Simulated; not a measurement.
# Be4I: a trial structure relaxed

Where does this trial cell of Be4I go when cell and atoms are let free?

Method: DFT PBE, scalar-relativistic, plane waves, PAW.

### Step 1. Starting point

It takes space group P4/mmm (No. 123, tetragonal). The conventional cell has a = 4.164 Å, b = 4.164 Å, c = 5.889 Å, α = 90.00°, β = 90.00°, γ = 90.00°. Around Be (site symmetry 2mm) lie 2 I at 2.55 Å. Around I (site symmetry 4/mmm) lie 8 Be at 2.55 Å.

Structure file:

```cif
data_structure
_symmetry_space_group_name_H-M 'P 1'
_symmetry_Int_Tables_number 1
_cell_length_a 4.1641
_cell_length_b 4.1641
_cell_length_c 5.8890
_cell_angle_alpha 90.000
_cell_angle_beta 90.000
_cell_angle_gamma 90.000
_cell_volume 102.11
loop_
_atom_site_label
_atom_site_type_symbol
_atom_site_fract_x
_atom_site_fract_y
_atom_site_fract_z
_atom_site_occupancy
Be1 Be 0.50000 0.00000 0.25000 1
Be2 Be 0.00000 0.50000 0.75000 1
Be3 Be 0.50000 0.00000 0.75000 1
Be4 Be 0.00000 0.50000 0.25000 1
I1 I 0.00000 0.00000 0.00000 1
```

Recipe of the guess: ordered vacancies on the anion sites of antifluorite (P4/mmm, No. 123). Its size is a rough estimate.

### Step 2. The guess as it stands, on a coarse mesh

The input, input.yaml:

```yaml
crystal:
  lattice:
    - [4.16413256, 0.0, 0.0]
    - [0.0, 4.16413256, 0.0]
    - [0.0, 0.0, 5.88897275]
  atoms:
    - { symbol: Be, position: [0.5, 0.0, 0.25] }
    - { symbol: Be, position: [0.0, 0.5, 0.75] }
    - { symbol: Be, position: [0.5, 0.0, 0.75] }
    - { symbol: Be, position: [0.0, 0.5, 0.25] }
    - { symbol: I, position: [0.0, 0.0, 0.0] }
basis:
  ecutwfc: 420
kpoints:
  mp_grid: { grid: [4, 4, 4] }
hamiltonian:
  xc: pbe
scf:
  occupations: { method: gaussian, width: 0.1 }
  lower_state_search: "off"
output:
  forces: true
  stress: true
  eigenvalues: true
```

Command:

```console
$ dft run input.yaml --threads 1 --pin off --max-ram 2048MiB --backend cpu --events-out ev --progress --plain --runs-dir out
```

The program printed (excerpt; [...] marks lines left out):

```text
Warning: RAYON_NUM_THREADS=1 ignored (pool sized by the plan → 1); use --threads N
[...]
Pseudopotentials: kind: paw
Pseudopotential: Be, paw, valence charge 2, recommended cutoff 420 eV (normal), Be.paw
Pseudopotential: I, paw, valence charge 17, recommended cutoff 420 eV (normal), I.paw
Functional definition: PBE
[...]
Crystal: 5 atoms, lattice volume = 102.115 Å³
Basis set: ecut = 420 eV, 1947 PW (Γ), exchange–correlation on 60×60×80 points (8 copies of the dense FFT grid, shifted against one another)
Bands: 18, of which v1, the nominal top of the filled ones, is band 13 counted from 1 (12 counted from 0)
Symmetry: 16 space group operations
Space group: P4/mmm (ITA 123), of the structure as read, at distance tolerance 4.7e-5 Å
k-points: 18 of 64
[...]
SCF iter   1: F=—  HF=-7874.955634 eV  |F-HF|=—  |Δ(HF+E_count)|=         —  Δρ=4.28e-3  dr2=5.13e-2  ethr=1.77e-3  ⟨swp⟩=7.3  Hψ=2000  notcnv=0
[...]
SCF iter   7: F=-7874.946739 eV  HF=-7874.946739 eV  |F-HF|=2.09e-8  |Δ(HF+E_count)|=   5.35e-8  Δρ=6.24e-6  dr2=6.92e-8  ethr=4.00e-10  ⟨swp⟩=7.2  Hψ=1782  notcnv=0
[...]
SCF converged after 7 iterations
Free energy (F): -7874.946739 eV
[...]
E sigma→0 (E₀):  -7874.939464 eV
Entropy (-TS):   -0.014550 eV (-2.910 meV/atom)
Fermi energy:    5.066018 eV
[...]
--- Forces (eV/Å), atoms counted from 1 ---
  atom   1  Be     0.00000000     0.00000000     1.26710338
  atom   2  Be     0.00000000     0.00000000    -1.26710338
  atom   3  Be     0.00000000     0.00000000    -1.26710338
  atom   4  Be     0.00000000     0.00000000     1.26710338
  atom   5  I      0.00000000    -0.00000000     0.00000000
[...]
--- Stress (GPa, compression-positive) ---
       -4.761219       0.000000       0.000000
        0.000000      -4.761219       0.000000
        0.000000       0.000000      -4.111458
  P = ⅓ Tr σ = -4.5446 GPa (-45.446 kbar)
--- Band table (eV; the first three rows and the last of 18) ---
  k-point 0: bands = ["-43.1150", "-43.1092", "-43.1036", "-43.1036", "-43.0963", "-11.3084", "-2.3143", "-0.9341", "-0.9341", "0.7371", "3.6262", "4.1371", "5.7238", "5.7238", "6.6251", "7.2794", "7.7571", "7.7571"]
[...]
```

It took 2.1 s on 1 thread of Arm Neoverse V2, shared host; peak memory 0.33 GiB.

From the probe: pressure -4.5 GPa, largest force 1.27 eV/Å, gap on this mesh none (metal). A guess like this is first relaxed loosely on the coarse mesh.

### Step 3. Coarse relaxation

Changes to input.yaml since step 2:

```diff
@@ -24 +24,6 @@
   eigenvalues: true
+relax:
+  adjacent_minimum: "off"
+  f_tol: 0.04
+  max_steps: 70
+  cell: { stress_tol: 0.4 }
```

Command:

```console
$ dft run input.yaml --threads 1 --pin off --max-ram 2048MiB --backend cpu --events-out ev --progress --plain --runs-dir out
```

The program printed:

```text
Warning: RAYON_NUM_THREADS=1 ignored (pool sized by the plan → 1); use --threads N
Engine: dft, aarch64-unknown-linux-gnu
[... 4 set-up lines as earlier in the session ...]
  parameter kappa = 0.804
  parameter beta = 0.06672455060314922
  exchange = pbe_x(kappa = kappa, mu = beta*pi^2/3)
  correlation = pbe_c(beta = beta)
Crystal: 5 atoms, lattice volume = 102.115 Å³
Basis set: ecut = 420 eV, 1947 PW (Γ), exchange–correlation on 60×60×80 points (8 copies of the dense FFT grid, shifted against one another)
Bands: 18, of which v1, the nominal top of the filled ones, is band 13 counted from 1 (12 counted from 0)
[... 2 set-up lines as earlier in the session ...]
k-points: 18 of 64
Non-local potential: Be, projectors of the file, l = 0: 2, l = 1: 2, l = 2: 1
Non-local potential: I, projectors of the file, l = 0: 2, l = 1: 2, l = 2: 2, l = 3: 2
PAW form: soft (Blöchl's): semilocal exchange-correlation on the pseudo side does not see the compensation charge
PAW one-centre angular grid: Be, 110 points (default); XC on 64 Gauss nodes
PAW one-centre angular grid: I, 590 points (default); XC on 64 Gauss nodes
Initial density: superposition of atomic densities (neutral atoms: chi_scale 0, normalization atom), corrected by the library's trained network
Initial wavefunctions: pseudopotential atomic-orbital guess
Functional: x = pbe(κ = 0.804, μ = 0.2195149727645171), c = pbe(β = 0.06672455060314922)
SCF iter   1: F=—  HF=-7874.955634 eV  |F-HF|=—  |Δ(HF+E_count)|=         —  Δρ=4.28e-3  dr2=5.13e-2  ethr=1.77e-3  ⟨swp⟩=7.3  Hψ=2000  notcnv=0
preconditioner: auto → Kerker (q_TF=auto, 2.158 Å⁻¹)  [metal: Δε(μ)=0.044 eV  Ē_g=6.053 eV  σ=0.100 eV  W_gap=0.23  n_scr=20 (ndim 8)  ℏωp=13.2 eV  f_vac=0.000  D(μ)=2.97/eV (n_scr^D=20)]
SCF iter   2: F=—  HF=-7874.948696 eV  |F-HF|=—  |Δ(HF+E_count)|=   6.94e-3  Δρ=2.29e-3  dr2=1.53e-2  ethr=2.05e-4  ⟨swp⟩=1.2  Hψ=476  notcnv=0
SCF iter   3: F=—  HF=-7874.946811 eV  |F-HF|=—  |Δ(HF+E_count)|=   1.88e-3  Δρ=5.22e-4  dr2=6.69e-4  ethr=6.11e-5  ⟨swp⟩=2.0  Hψ=424  notcnv=0
SCF iter   4: F=—  HF=-7874.946756 eV  |F-HF|=—  |Δ(HF+E_count)|=   5.50e-5  Δρ=2.23e-4  dr2=1.20e-4  ethr=2.68e-6  ⟨swp⟩=2.0  Hψ=527  notcnv=0
SCF iter   5: F=—  HF=-7874.946748 eV  |F-HF|=—  |Δ(HF+E_count)|=   8.69e-6  Δρ=7.85e-5  dr2=1.29e-5  ethr=4.81e-7  ⟨swp⟩=3.0  Hψ=567  notcnv=0
SCF iter   6: F=—  HF=-7874.946739 eV  |F-HF|=—  |Δ(HF+E_count)|=   8.90e-6  Δρ=2.91e-5  dr2=1.62e-6  ethr=5.17e-8  ⟨swp⟩=2.1  Hψ=374  notcnv=0
SCF iter   7: F=-7874.946739 eV  HF=-7874.946739 eV  |F-HF|=2.09e-8  |Δ(HF+E_count)|=   5.35e-8  Δρ=6.24e-6  dr2=6.92e-8  ethr=4.00e-10  ⟨swp⟩=7.2  Hψ=1782  notcnv=0
SCF 1 converged in 7 iterations: F = -7874.946739 eV  dr2 = 6.92e-8
relax step   1: F+E_penalty+E_count = -7874.94673877 eV  Δ(F+E_penalty+E_count) = +0.000e0 eV  max|allowed force component| = 1.267e0 eV/Å  Δτ_max = 0.0000 Å  P = -4.545 GPa  Ω = 102.115 Å³  (7 SCF iters, dr2 threshold 1.00e-7 eV, accepted)
Crystal: 5 atoms, lattice volume = 94.840 Å³
Basis set: ecut = 420 eV, 1875 PW (Γ), exchange–correlation on 60×60×80 points (8 copies of the dense FFT grid, shifted against one another)
Initial density: handed on by an earlier stage of this run
Initial wavefunctions: those handed on with the density
iter 1 solved again at ethr=2.97e-3 eV; its pass at ethr=3.10e-3 eV (dr2=7.42e-1 eV) is discarded
SCF iter   1: F=—  HF=-7876.383563 eV  |F-HF|=—  |Δ(HF+E_count)|=         —  Δρ=1.27e-2  dr2=7.46e-1  ethr=2.97e-3  ⟨swp⟩=1.0  Hψ=2394  notcnv=0
preconditioner: auto → Kerker (q_TF=auto, 2.185 Å⁻¹)  [metal: Δε(μ)=0.003 eV  Ē_g=6.156 eV  σ=0.100 eV  W_gap=0.01  n_scr=14 (ndim 8)  ℏωp=13.7 eV  f_vac=0.000  D(μ)=4.75/eV (n_scr^D=36)]
SCF iter   2: F=—  HF=-7876.277062 eV  |F-HF|=—  |Δ(HF+E_count)|=   1.07e-1  Δρ=7.18e-3  dr2=2.62e-1  ethr=2.97e-3  ⟨swp⟩=1.1  Hψ=326  notcnv=0
SCF iter   3: F=—  HF=-7876.213557 eV  |F-HF|=—  |Δ(HF+E_count)|=   6.35e-2  Δρ=1.26e-3  dr2=7.29e-3  ethr=1.05e-3  ⟨swp⟩=2.1  Hψ=532  notcnv=0  defer=10
SCF iter   4: F=—  HF=-7876.212605 eV  |F-HF|=—  |Δ(HF+E_count)|=   9.52e-4  Δρ=6.41e-4  dr2=6.51e-4  ethr=2.92e-5  ⟨swp⟩=2.0  Hψ=432  notcnv=0  defer=10
SCF iter   5: F=—  HF=-7876.212625 eV  |F-HF|=—  |Δ(HF+E_count)|=   1.96e-5  Δρ=1.71e-4  dr2=4.37e-5  ethr=2.60e-6  ⟨swp⟩=2.7  Hψ=522  notcnv=0  defer=10
SCF iter   6: F=—  HF=-7876.212475 eV  |F-HF|=—  |Δ(HF+E_count)|=   1.50e-4  Δρ=4.94e-5  dr2=3.60e-6  ethr=1.75e-7  ⟨swp⟩=2.8  Hψ=556  notcnv=0  defer=10
SCF iter   7: F=—  HF=-7876.212477 eV  |F-HF|=—  |Δ(HF+E_count)|=   1.59e-6  Δρ=1.75e-5  dr2=6.97e-7  ethr=2.00e-9  ⟨swp⟩=9.5  Hψ=1733  notcnv=0
SCF iter   8: F=-7876.212477 eV  HF=-7876.212477 eV  |F-HF|=7.79e-10  |Δ(HF+E_count)|=   4.73e-8  Δρ=2.74e-6  dr2=1.12e-8  ethr=2.00e-9  ⟨swp⟩=5.1  Hψ=1151  notcnv=0
SCF 2 converged in 8 iterations: F = -7876.212477 eV  dr2 = 1.12e-8
relax step   2: F+E_penalty+E_count = -7876.21247657 eV  Δ(F+E_penalty+E_count) = -1.266e0 eV  max|allowed force component| = 1.416e0 eV/Å  Δτ_max = 0.1950 Å  P = -5.011 GPa  Ω = 94.840 Å³  energy of the carried Pulay correction = +9.500e-4 eV  (8 SCF iters, dr2 threshold 5.00e-7 eV, accepted)
Crystal: 5 atoms, lattice volume = 88.880 Å³
Basis set: ecut = 420 eV, 1739 PW (Γ), exchange–correlation on 60×60×80 points (8 copies of the dense FFT grid, shifted against one another)
SCF iter   1: F=—  HF=-7877.639005 eV  |F-HF|=—  |Δ(HF+E_count)|=         —  Δρ=1.91e-2  dr2=1.44e0  ethr=3.10e-3  ⟨swp⟩=7.1  Hψ=1900  notcnv=0
preconditioner: auto → Kerker (q_TF=auto, 2.208 Å⁻¹)  [metal: Δε(μ)=0.054 eV  Ē_g=6.364 eV  σ=0.100 eV  W_gap=0.29  n_scr=14 (ndim 8)  ℏωp=14.2 eV  f_vac=0.000  D(μ)=2.32/eV (n_scr^D=14)]
SCF iter   2: F=—  HF=-7877.417506 eV  |F-HF|=—  |Δ(HF+E_count)|=   2.21e-1  Δρ=1.13e-2  dr2=5.61e-1  ethr=3.10e-3  ⟨swp⟩=1.9  Hψ=510  notcnv=0
SCF iter   3: F=—  HF=-7877.287306 eV  |F-HF|=—  |Δ(HF+E_count)|=   1.30e-1  Δρ=2.13e-3  dr2=4.25e-3  ethr=2.24e-3  ⟨swp⟩=2.1  Hψ=449  notcnv=0  defer=4
SCF iter   4: F=—  HF=-7877.288618 eV  |F-HF|=—  |Δ(HF+E_count)|=   1.31e-3  Δρ=8.24e-4  dr2=1.11e-3  ethr=1.70e-5  ⟨swp⟩=2.2  Hψ=565  notcnv=0  defer=9
SCF iter   5: F=—  HF=-7877.288753 eV  |F-HF|=—  |Δ(HF+E_count)|=   1.35e-4  Δρ=2.01e-4  dr2=1.13e-4  ethr=4.46e-6  ⟨swp⟩=2.4  Hψ=422  notcnv=0  defer=9
SCF iter   6: F=—  HF=-7877.288698 eV  |F-HF|=—  |Δ(HF+E_count)|=   5.58e-5  Δρ=7.61e-5  dr2=8.80e-6  ethr=4.53e-7  ⟨swp⟩=2.7  Hψ=483  notcnv=0  defer=9
SCF iter   7: F=—  HF=-7877.288703 eV  |F-HF|=—  |Δ(HF+E_count)|=   5.29e-6  Δρ=2.20e-5  dr2=5.78e-7  ethr=3.52e-8  ⟨swp⟩=2.4  Hψ=500  notcnv=0  defer=9
SCF iter   8: F=-7877.288703 eV  HF=-7877.288703 eV  |F-HF|=1.05e-8  |Δ(HF+E_count)|=   3.18e-7  Δρ=6.15e-6  dr2=7.06e-8  ethr=2.00e-9  ⟨swp⟩=9.1  Hψ=1640  notcnv=0
SCF 3 converged in 8 iterations: F = -7877.288703 eV  dr2 = 7.06e-8
relax step   3: F+E_penalty+E_count = -7877.28870319 eV  Δ(F+E_penalty+E_count) = -1.076e0 eV  max|allowed force component| = 5.105e-1 eV/Å  Δτ_max = 0.1954 Å  P = -4.265 GPa  Ω = 88.880 Å³  energy of the carried Pulay correction = +1.782e-3 eV  (8 SCF iters, dr2 threshold 5.00e-7 eV, accepted)
[... 12 lines left out ...]
relax step   4: F+E_penalty+E_count = -7877.97132464 eV  Δ(F+E_penalty+E_count) = -6.826e-1 eV  max|allowed force component| = 4.596e-1 eV/Å  Δτ_max = 0.0979 Å  P = -1.924 GPa  Ω = 82.357 Å³  energy of the carried Pulay correction = +2.756e-3 eV  (7 SCF iters, dr2 threshold 5.00e-7 eV, accepted)
[... 11 lines left out ...]
relax step   5: F+E_penalty+E_count = -7878.52377210 eV  Δ(F+E_penalty+E_count) = -5.524e-1 eV  max|allowed force component| = 1.511e-1 eV/Å  Δτ_max = 0.0123 Å  P = +0.028 GPa  Ω = 77.119 Å³  energy of the carried Pulay correction = +3.588e-3 eV  (6 SCF iters, dr2 threshold 5.00e-7 eV, accepted)
[... 11 lines left out ...]
relax step   6: F+E_penalty+E_count = -7878.82659236 eV  Δ(F+E_penalty+E_count) = -3.028e-1 eV  max|allowed force component| = 2.679e-1 eV/Å  Δτ_max = 0.0424 Å  P = +0.754 GPa  Ω = 75.798 Å³  energy of the carried Pulay correction = +3.806e-3 eV  (6 SCF iters, dr2 threshold 5.00e-7 eV, accepted)
[... 11 lines left out ...]
relax step   7: F+E_penalty+E_count = -7879.03969211 eV  Δ(F+E_penalty+E_count) = -2.131e-1 eV  max|allowed force component| = 3.608e-2 eV/Å  Δτ_max = 0.0054 Å  P = +1.448 GPa  Ω = 74.136 Å³  energy of the carried Pulay correction = +4.085e-3 eV  (6 SCF iters, dr2 threshold 5.00e-7 eV, accepted)
[... 11 lines left out ...]
relax step   8: F+E_penalty+E_count = -7879.05465065 eV  Δ(F+E_penalty+E_count) = -1.496e-2 eV  max|allowed force component| = 7.957e-2 eV/Å  Δτ_max = 0.0233 Å  P = -0.308 GPa  Ω = 76.990 Å³  energy of the carried Pulay correction = +3.610e-3 eV  (6 SCF iters, dr2 threshold 5.00e-7 eV, accepted)
[... 10 lines left out ...]
relax step   9: F+E_penalty+E_count = -7879.05670738 eV  Δ(F+E_penalty+E_count) = -2.057e-3 eV  max|allowed force component| = 2.836e-2 eV/Å  Δτ_max = 0.0099 Å  P = -0.090 GPa  Ω = 76.554 Å³  energy of the carried Pulay correction = +3.681e-3 eV  (5 SCF iters, dr2 threshold 5.00e-7 eV, accepted)
Basis set: ecut = 420 eV, 1503 PW (Γ), exchange–correlation on 48×48×96 points (8 copies of the dense FFT grid, shifted against one another)
Initial wavefunctions: pseudopotential atomic-orbital guess (no wavefunctions were taken with the density)
iter 1 solved again at ethr=7.97e-7 eV; its pass at ethr=3.10e-3 eV (dr2=1.99e-4 eV) is discarded
SCF iter   1: F=—  HF=-7879.057098 eV  |F-HF|=—  |Δ(HF+E_count)|=         —  Δρ=7.91e-4  dr2=1.36e-5  ethr=7.97e-7  ⟨swp⟩=2.7  Hψ=2604  notcnv=0
preconditioner: auto → none  [insulator: Δε(μ)=0.133 eV  Ē_g=7.841 eV  σ=0.100 eV  W_gap=0.55  n_scr=16 (ndim 8)  ℏωp=16.4 eV  f_vac=0.000  D(μ)=1.07/eV (n_scr^D=2)  ε∞_Penn≈5.4]
SCF iter   2: F=—  HF=-7879.057859 eV  |F-HF|=—  |Δ(HF+E_count)|=   7.61e-4  Δρ=3.95e-4  dr2=3.34e-6  ethr=5.43e-8  ⟨swp⟩=1.3  Hψ=374  notcnv=0
SCF iter   3: F=—  HF=-7879.058157 eV  |F-HF|=—  |Δ(HF+E_count)|=   2.98e-4  Δρ=2.80e-5  dr2=1.61e-6  ethr=1.34e-8  ⟨swp⟩=2.3  Hψ=436  notcnv=0
SCF iter   4: F=—  HF=-7879.058161 eV  |F-HF|=—  |Δ(HF+E_count)|=   3.75e-6  Δρ=1.03e-5  dr2=9.35e-8  ethr=6.45e-9  ⟨swp⟩=2.0  Hψ=392  notcnv=0
SCF iter   5: F=-7879.058161 eV  HF=-7879.058161 eV  |F-HF|=5.78e-9  |Δ(HF+E_count)|=   1.34e-7  Δρ=2.54e-6  dr2=1.82e-9  ethr=1.28e-11  ⟨swp⟩=4.8  Hψ=1517  notcnv=0
SCF 10 converged in 5 iterations: F = -7879.058161 eV  dr2 = 1.82e-9
relax step  10: F+E_penalty+E_count = -7879.05816103 eV  Δ(F+E_penalty+E_count) = -1.454e-3 eV  max|allowed force component| = 2.906e-2 eV/Å  Δτ_max = 0.0000 Å  P = -0.052 GPa  Ω = 76.554 Å³  stress off target by 1.27e-1 GPa  SCF on the basis re-selected at this cell (its energy is not comparable with the rows above)  (5 SCF iters)
basis re-selected at this cell: Δ(F+E_penalty+E_count) = -1.454e-3 eV, ΔP = +0.037 GPa vs the last step (what re-selecting the basis moved, of the pressure what is left beyond the Pulay correction that the steps carried, after the strain that the cell walked since its last selection, with what the two solves' SCF thresholds leave and, on support functions, any second-order correction that the steps lacked; it is no measure of the basis error at this ecutwfc). The dense FFT grid was sized anew with the basis: this SCF ran on 24×24×48 points, the steps before it on 30×30×40, so part of this shift can come from that change (see relax.cell in the input reference). This SCF's stress stands 1.27e-1 GPa from its target on what of the cell is left free (relax.cell.stress_tol is 4.00e-1 GPa) and its largest allowed force component is 2.91e-2 eV/Å (relax.f_tol is 4.00e-2 eV/Å): within both
SCF converged after 5 iterations
Free energy (F): -7879.058161 eV
Harris-Foulkes:  -7879.058161 eV  (|F-HF|=5.78e-9)
Internal energy: -7879.052795 eV  (E = F + TS)
E sigma→0 (E₀):  -7879.055478 eV
Entropy (-TS):   -0.005366 eV (-1.073 meV/atom)
Fermi energy:    7.307568 eV
--- Per-component energies (eV) ---
  E_band       = -355.404925
  E_kinetic    = 257.406058
  E_local      = -2470.902529  (includes V_loc(G=0)·N_el)
  E_nonlocal   = -72.167790
  E_hartree    = 1276.878201
  E_xc         = -201.421594
  E_vxc        = -204.463942  (∫ρ·V_xc dr)
  E_paw        = -5052.506662  (= ΣΔE_a)
  E_vpaw       = -419.034210  (= ΣTr[D̂ρ^β])
  E_aug_tail   = -0.000024  (compensation charges beyond the density's cutoff)
  E_ewald      = -1616.338455
  E_smearing   = -0.005366  (= −TS)
  E_closure    = -0.000000  (closes the sum)
  Σ components = -7879.058161   (vs F -7879.058161, Δ=0.00e0)
--- Forces (eV/Å), atoms counted from 1 ---
  atom   1  Be     0.00000000     0.00000000     0.02906143
  atom   2  Be     0.00000000     0.00000000    -0.02906143
  atom   3  Be    -0.00000000     0.00000000    -0.02906143
  atom   4  Be    -0.00000000     0.00000000     0.02906143
  atom   5  I      0.00000000     0.00000000     0.00000000
  max |Σ_I F_I| component: 3.47e-17 eV/Å
--- Stress (GPa, compression-positive) ---
       -0.014717       0.000000      -0.000000
        0.000000      -0.014717       0.000000
       -0.000000       0.000000      -0.127386
  P = ⅓ Tr σ = -0.0523 GPa (-0.523 kbar)
--- Band table (eV; the first three rows and the last of 18) ---
  k-point 0: bands = ["-38.9730", "-38.9151", "-38.9151", "-38.7830", "-38.7601", "-7.8618", "-0.4282", "-0.1298", "5.7110", "5.7110", "7.0241", "7.6154", "9.0721", "9.0721", "10.0964", "10.0964", "11.0467", "11.8140"]
  k-point 1: bands = ["-38.9730", "-38.9151", "-38.9151", "-38.7830", "-38.7601", "-7.8580", "-1.0871", "0.9620", "5.0303", "5.7703", "5.7703", "8.5368", "8.5368", "9.6671", "10.7878", "10.7878", "11.0708", "11.7807"]
  k-point 2: bands = ["-38.9730", "-38.9151", "-38.9151", "-38.7830", "-38.7601", "-7.8542", "-1.3586", "2.0637", "3.5743", "5.8368", "5.8368", "8.1968", "8.1968", "11.0207", "11.0972", "11.3113", "11.3113", "11.7450"]
  k-point 17: bands = ["-38.9643", "-38.9190", "-38.9190", "-38.7680", "-38.7570", "-5.6133", "1.5638", "1.5638", "1.9951", "4.2265", "5.5818", "5.5818", "5.9988", "6.8389", "6.9506", "8.6287", "8.6287", "10.4990"]
--- Relaxed structure (9 steps of the walk, 9 accepted, 1 SCFs on fresh bases) ---
  F+E_penalty+E_count = -7879.05816103 eV   max|allowed force component| = 2.906e-2 eV/Å   (the final SCF, on the basis selected at the relaxed cell)
  cell:  # Å, volume = 76.5540 Å³
    - [3.3429750883214098, 7.03481492336226e-33, 0.0]
    - [3.646093100523123e-33, 3.3429750883214098, 0.0]
    - [0.0, 0.0, 6.850171907653603]
  atoms:
    - { symbol: Be, position: [0.5, -6.774967898652715e-36, 0.33936990348131035] }
    - { symbol: Be, position: [1.897216843886073e-34, 0.5, 0.6606300965186898] }
    - { symbol: Be, position: [0.5, 4.236613259290891e-35, 0.6606300965186898] }
    - { symbol: Be, position: [1.8911193727772852e-34, 0.5, 0.33936990348131035] }
    - { symbol: I, position: [1.9218325605845106e-35, -2.0776568222535256e-35, -4.124000856291159e-19] }
```

Run time: 23 s. Hardware: 1 thread of Arm Neoverse V2, shared host; peak memory 0.35 GiB.

Step by step:

```
step  E - E(step 1) (eV/cell)  largest force component (eV/Å)  pressure (GPa)  volume (Å³)
   1                   0.0000                          1.2671           -4.54       102.11
   2                  -1.2657                          1.4157           -5.01        94.84
   3                  -2.3420                          0.5105           -4.26        88.88
   4                  -3.0246                          0.4596           -1.92        82.36
   5                  -3.5770                          0.1511            0.03        77.12
   6                  -3.8799                          0.2679            0.75        75.80
   7                  -4.0930                          0.0361            1.45        74.14
   8                  -4.1079                          0.0796           -0.31        76.99
   9                  -4.1100                          0.0284           -0.09        76.55
  10                  -4.1114                          0.0291           -0.05        76.55
```

Step 1 is the start. Step 10 repeats the geometry before it on a plane-wave basis chosen anew for that cell, so its energy need not be comparable with the rows above.

|  | before | after | change |
| --- | --- | --- | --- |
| a (Å) | 4.164 | 3.343 | -19.7 % |
| b (Å) | 4.164 | 3.343 | -19.7 % |
| c (Å) | 5.889 | 6.850 | +16.3 % |
| volume (Å³/atom) | 20.42 | 15.31 | -25.0 % |
| shortest distance (Å) | 2.550 | 2.201 | -13.7 % |
| space group (0.01 Å) | P4/mmm | P4/mmm | same |

Forces and stress were held to the start's 16 operations: a distortion of lower symmetry was not tested.

[end of part 1 of 2]
